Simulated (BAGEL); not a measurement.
# SiH4O3 (SMILES O[SiH](O)O), step by step

Wanted: a single-point energy (HF/cc-pVDZ), then the energy (NEVPT2(2,2)/cc-pVDZ), then a single-point energy (CASPT2(2,2)/cc-pVDZ) of SiH4O3. 

Program for the calculation: BAGEL 1.2.2.

1 further run of the same task is left out (set aside as unsound or not needed).

**1. Starting point**

The species is SiH4O3 (8 atoms), meant as a singlet with charge 0. As SMILES, `O[SiH](O)O`. The Si2–H6 distance was set to 2.361 Å, away from the relaxed value. At this shape a bond of the SMILES string is far longer than usual.

Bond lengths: O1–Si2 1.630 Å, Si2–O3 1.641 Å, Si2–O4 1.633 Å, O1–H5 0.959 Å, O3–H7 0.958 Å, O4–H8 0.958 Å. Angles: O1–Si2–O3 114.4°, O1–Si2–O4 109.0°, O3–Si2–O4 105.0°, Si2–O1–H5 117.6°, Si2–O3–H7 117.9°, Si2–O4–H8 116.6°. A long bond or contact: Si2–H6 2.361 Å.

**2. A single-point energy at HF/cc-pVDZ (density fitting with svp-jkfit) (run 1)**

calc.json

```json
{ "bagel" : [

{
  "title" : "molecule",
  "basis" : "cc-pvdz.json",
  "df_basis" : "svp-jkfit",
  "geometry" : [
    { "atom" : "O", "xyz" : [     0.64368607,     2.91531640,    -2.00441738 ] },
    { "atom" : "Si", "xyz" : [     0.20999393,     0.01231912,    -1.07051473 ] },
    { "atom" : "O", "xyz" : [     2.74392769,    -1.77101542,    -1.20789782 ] },
    { "atom" : "O", "xyz" : [    -1.82939851,    -1.35263006,    -2.94228846 ] },
    { "atom" : "H", "xyz" : [     0.86837451,     3.20066504,    -3.77981508 ] },
    { "atom" : "H", "xyz" : [    -1.21471595,     0.39570865,     3.14072482 ] },
    { "atom" : "H", "xyz" : [     4.11511296,    -1.38154286,    -0.09239249 ] },
    { "atom" : "H", "xyz" : [    -1.62322939,    -3.13275206,    -3.20382655 ] }
  ]
},

{
  "title" : "hf"
},

{
  "title" : "print",
  "file" : "orbitals.molden",
  "orbitals" : true
}

]}
```

The basis set cc-pVDZ is read from a file made from the Basis Set Exchange's data (not shown).

On the command line:

```console
BAGEL_NUM_THREADS=1 BAGEL calc.json > calc.out
```

Standard output:

```text
* using 1 threads per process

  ===============================================================
  ===============================================================

  *** Geometry ***

  { "atom" : "O", "xyz" : [      0.643686,      2.915316,     -2.004417 ] },
  { "atom" : "Si", "xyz" : [      0.209994,      0.012319,     -1.070515 ] },
  { "atom" : "O", "xyz" : [      2.743928,     -1.771015,     -1.207898 ] },
  { "atom" : "O", "xyz" : [     -1.829399,     -1.352630,     -2.942288 ] },
  { "atom" : "H", "xyz" : [      0.868375,      3.200665,     -3.779815 ] },
  { "atom" : "H", "xyz" : [     -1.214716,      0.395709,      3.140725 ] },
  { "atom" : "H", "xyz" : [      4.115113,     -1.381543,     -0.092392 ] },
  { "atom" : "H", "xyz" : [     -1.623229,     -3.132752,     -3.203827 ] },

  Number of auxiliary basis functions:      431

  Since a DF basis is specified, we compute 2- and 3-index integrals:
    o Being stored without compression. Storage requirement is 0.022 GB

  Number of basis functions:       80
  Number of electrons      :       42

    * METHOD: MOLECULE                             0.18

  *** RHF ***

  === Nuclear Repulsion ===
   186.1353931400

      * DIIS with orbital gradients will be used.

  === RHF iteration (cc-pvdz.json) ===
      0       -515.46627170          0.02292681           0.05
      1       -515.73445186          0.01574425           0.05
      2       -515.88860637          0.00138358           0.05
      3       -515.89034463          0.00032495           0.05
      4       -515.89042432          0.00008744           0.05
      5       -515.89043046          0.00003056           0.05
      6       -515.89043112          0.00001127           0.05
      7       -515.89043126          0.00000229           0.05
      8       -515.89043127          0.00000073           0.05
      9       -515.89043127          0.00000015           0.05
     10       -515.89043127          0.00000004           0.05
     11       -515.89043127          0.00000002           0.05
     12       -515.89043127          0.00000001           0.05
    * SCF iteration converged.

    * Permanent dipole moment:
           (   -0.833997,     0.436768,     0.788355) a.u.

    * METHOD: HF                                   0.73

    * METHOD: PRINT                                0.02

  ===============================================================
```

Run time: 1.1 s. Hardware: 1 thread of Arm Neoverse V1, shared host; peak memory 0.14 GiB.

**3. A single-point energy at NEVPT2(2,2)/cc-pVDZ (density fitting with svp-jkfit) (run 2)**

input.json

```json
{ "bagel": [

{
  "title": "molecule",
  "basis": "cc-pvdz.json",
  "df_basis": "svp-jkfit",
  "angstrom": false,
  "geometry": [
    { "atom": "O", "xyz": [  0.64368607,  2.91531640, -2.00441738 ] },
    { "atom": "Si", "xyz": [  0.20999393,  0.01231912, -1.07051473 ] },
    { "atom": "O", "xyz": [  2.74392769, -1.77101542, -1.20789782 ] },
    { "atom": "O", "xyz": [ -1.82939851, -1.35263006, -2.94228846 ] },
    { "atom": "H", "xyz": [  0.86837451,  3.20066504, -3.77981508 ] },
    { "atom": "H", "xyz": [ -1.21471595,  0.39570865,  3.14072482 ] },
    { "atom": "H", "xyz": [  4.11511296, -1.38154286, -0.09239249 ] },
    { "atom": "H", "xyz": [ -1.62322939, -3.13275206, -3.20382655 ] }
  ]
},
{ "title": "hf" },
{
  "title": "nevpt2",
  "nstate": 1,
  "nact": 2,
  "nclosed": 20,
  "nspin": 0,
  "active": [21, 22],
  "maxiter": 200,
  "natocc": true,
  "ncore": 8
},
{ "title": "print", "file": "orbitals.molden", "orbitals": true }

]}
```

The basis set cc-pVDZ is read from a file made from the Basis Set Exchange's data (not shown).

On the command line:

```console
BAGEL_NUM_THREADS=1 BAGEL input.json > input.out
```

Standard output:

```text
* using 1 threads per process

  ===============================================================
  ===============================================================

  *** Geometry ***

  { "atom" : "O", "xyz" : [      0.643686,      2.915316,     -2.004417 ] },
  { "atom" : "Si", "xyz" : [      0.209994,      0.012319,     -1.070515 ] },
  { "atom" : "O", "xyz" : [      2.743928,     -1.771015,     -1.207898 ] },
  { "atom" : "O", "xyz" : [     -1.829399,     -1.352630,     -2.942288 ] },
  { "atom" : "H", "xyz" : [      0.868375,      3.200665,     -3.779815 ] },
  { "atom" : "H", "xyz" : [     -1.214716,      0.395709,      3.140725 ] },
  { "atom" : "H", "xyz" : [      4.115113,     -1.381543,     -0.092392 ] },
  { "atom" : "H", "xyz" : [     -1.623229,     -3.132752,     -3.203827 ] },

  Number of auxiliary basis functions:      431

  Since a DF basis is specified, we compute 2- and 3-index integrals:
    o Being stored without compression. Storage requirement is 0.022 GB

  Number of basis functions:       80
  Number of electrons      :       42

    * METHOD: MOLECULE                             0.18

  *** RHF ***

  === Nuclear Repulsion ===
   186.1353931400

      * DIIS with orbital gradients will be used.

  === RHF iteration (cc-pvdz.json) ===
      0       -515.46627170          0.02292681           0.05
      1       -515.73445186          0.01574425           0.05
      2       -515.88860637          0.00138358           0.05
      3       -515.89034463          0.00032495           0.05
      4       -515.89042432          0.00008744           0.05
      5       -515.89043046          0.00003056           0.05
      6       -515.89043112          0.00001127           0.05
      7       -515.89043126          0.00000229           0.05
      8       -515.89043127          0.00000073           0.05
      9       -515.89043127          0.00000015           0.05
     10       -515.89043127          0.00000004           0.05
     11       -515.89043127          0.00000002           0.05
     12       -515.89043127          0.00000001           0.05
    * SCF iteration converged.

    * Permanent dipole moment:
           (   -0.833997,     0.436768,     0.788355) a.u.

    * METHOD: HF                                   0.74

    * freezing 8 orbitals
  ---------------------------
      CASSCF calculation
  ---------------------------

    ==== Active orbitals : =====
         Orbital 21
         Orbital 22
    ============================

    * nstate   :      1
    * nclosed  :     20
    * nact     :      2
    * nvirt    :     58
  === CASSCF iteration (cc-pvdz.json) ===

    * Using the second-order algorithm

      0  0      -515.90757787     2.24e-03      0.02

      1  0      -515.92558657     9.32e-04      0.25

      2  0      -515.92751274     3.92e-04      0.25

      3  0      -515.92760388     1.15e-04      0.24

      4  0      -515.92760908     3.03e-05      0.25

      5  0      -515.92760941     7.73e-06      0.26

      6  0      -515.92760943     1.96e-06      0.24

      7  0      -515.92760944     4.96e-07      0.26

      8  0      -515.92760944     1.25e-07      0.23

      9  0      -515.92760944     3.17e-08      0.22

     10  0      -515.92760944     8.03e-09      0.20

    * Second-order optimization converged. *

     guess   0:   closed 1.                   open ..

  === FCI iteration ===

      0  0      -515.88789203     7.31e-02      0.00
      1  0      -515.92726632     5.98e-03      0.00
      2  0 *    -515.92760944     2.89e-16      0.00

     * ci vector, state   0, <S^2> = 0.0000
       2.     0.9649633926
       .2    -0.2623845479

  === DF-NEVPT2 calculation ===

    * 3-index integral transformation done
    * assembly done

      NEVPT2 correlation energy:   -0.6393490006      0.16

          (+0)     -0.6020590454
          (+0)'    -0.0035591361
          (+1)     -0.0159729350
          (+1)'    -0.0000000000
          (+2)     -0.0002592797
          (-1)     -0.0134902080
          (-1)'     0.0000000000
          (-2)     -0.0040083962

      NEVPT2 total energy:       -516.5669584358

    * METHOD: NEVPT2                               2.80

    * METHOD: PRINT                                0.02

  ===============================================================
```

It took 3.9 s on 1 thread of Arm Neoverse V1, shared host; peak memory 0.14 GiB.

**4. The energy at CASPT2(2,2)/cc-pVDZ (density fitting with svp-jkfit) (run 3)**

job.json

```json
{ "bagel": [

{
  "title": "molecule",
  "basis": "cc-pvdz.json",
  "df_basis": "svp-jkfit",
  "angstrom": false,
  "geometry": [
    { "atom": "O", "xyz": [  0.64368607,  2.91531640, -2.00441738 ] },
    { "atom": "Si", "xyz": [  0.20999393,  0.01231912, -1.07051473 ] },
    { "atom": "O", "xyz": [  2.74392769, -1.77101542, -1.20789782 ] },
    { "atom": "O", "xyz": [ -1.82939851, -1.35263006, -2.94228846 ] },
    { "atom": "H", "xyz": [  0.86837451,  3.20066504, -3.77981508 ] },
    { "atom": "H", "xyz": [ -1.21471595,  0.39570865,  3.14072482 ] },
    { "atom": "H", "xyz": [  4.11511296, -1.38154286, -0.09239249 ] },
    { "atom": "H", "xyz": [ -1.62322939, -3.13275206, -3.20382655 ] }
  ]
},
{
  "title": "hf"
},
{
  "title": "casscf",
  "nstate": 1,
  "nact": 2,
  "nclosed": 20,
  "active": [21, 22],
  "maxiter": 200,
  "natocc": true
},
{
  "title": "print",
  "file": "orbitals.molden",
  "orbitals": true
},
{
  "title": "smith",
  "method": "caspt2",
  "ms": true,
  "xms": true,
  "sssr": true,
  "shift": 0.2,
  "shift_imag": true,
  "ncore": 8
}

]}
```

The basis set cc-pVDZ is read from a file made from the Basis Set Exchange's data (not shown).

On the command line:

```console
BAGEL_NUM_THREADS=1 BAGEL job.json > job.out
```

Standard output:

```text
* using 1 threads per process

  ===============================================================
  ===============================================================

  *** Geometry ***

  { "atom" : "O", "xyz" : [      0.643686,      2.915316,     -2.004417 ] },
  { "atom" : "Si", "xyz" : [      0.209994,      0.012319,     -1.070515 ] },
  { "atom" : "O", "xyz" : [      2.743928,     -1.771015,     -1.207898 ] },
[... 4 lines of this table left out ...]
  { "atom" : "H", "xyz" : [     -1.623229,     -3.132752,     -3.203827 ] },

  Number of auxiliary basis functions:      431

  Since a DF basis is specified, we compute 2- and 3-index integrals:
    o Being stored without compression. Storage requirement is 0.022 GB

  Number of basis functions:       80
  Number of electrons      :       42

    * METHOD: MOLECULE                             0.19

  *** RHF ***

  === Nuclear Repulsion ===
   186.1353931400

      * DIIS with orbital gradients will be used.

[... 6 lines left out ...]
    * SCF iteration converged.
[... 1 line left out ...]
    * Permanent dipole moment:
[... 27 lines left out ...]
    * Second-order optimization converged. *
[... 9 lines left out ...]
     * ci vector, state   0, <S^2> = 0.0000
[... 16 lines left out ...]
    * Zeroth order energy : state  0       -0.6351807195

    * CASPT2 iteration is performed using orthogonal basis

      -------------------------------------------  CASPT2 iteration  ---------------------------------------------------
       #      aibj      arbs      arbi      airj      risj      airs      arst      rist         Etot      error   time
      ------------------------------------------------------------------------------------------------------------------

       0  -0.60119  -0.00494  -0.01402  -0.01734  -0.00040  -0.00335  -0.00000  -0.00000   -0.6412479  0.0006076   0.09
       1  -0.60127  -0.00496  -0.01403  -0.01744  -0.00041  -0.00339   0.00000  -0.00000   -0.6414926  0.0000666   0.07
       2  -0.60127  -0.00496  -0.01403  -0.01744  -0.00041  -0.00338  -0.00000  -0.00000   -0.6414951  0.0000105   0.08
       3  -0.60127  -0.00496  -0.01403  -0.01744  -0.00041  -0.00338   0.00000  -0.00000   -0.6414951  0.0000017   0.08
       4  -0.60127  -0.00496  -0.01403  -0.01744  -0.00041  -0.00338   0.00000  -0.00000   -0.6414951  0.0000002   0.08

      ------------------------------------------------------------------------------------------------------------------

    * CASPT2 energy : state  0     -516.5712915032
        w/o shift correction       -516.5691045690
        reference weight              0.8530360128

    * METHOD: SMITH                                0.59

  ===============================================================
```

It took 4.2 s on 1 thread of Arm Neoverse V1, shared host; peak memory 0.17 GiB.

**5. What came out**

| quantity | value |
| --- | --- |
| run 1, HF/cc-pVDZ: total energy | -515.89043 Eh |
| run 1, HF/cc-pVDZ: dipole moment | 3.12 D |
| run 1, HF/cc-pVDZ: HOMO energy | -9.84 eV |
| run 1, HF/cc-pVDZ: LUMO energy | 2.41 eV |
| run 1, HF/cc-pVDZ: HOMO–LUMO gap | 12.25 eV |
| run 2, NEVPT2(2,2)/cc-pVDZ: total energy | -516.56696 Eh |
| run 3, CASPT2(2,2)/cc-pVDZ: total energy | -516.57129 Eh |
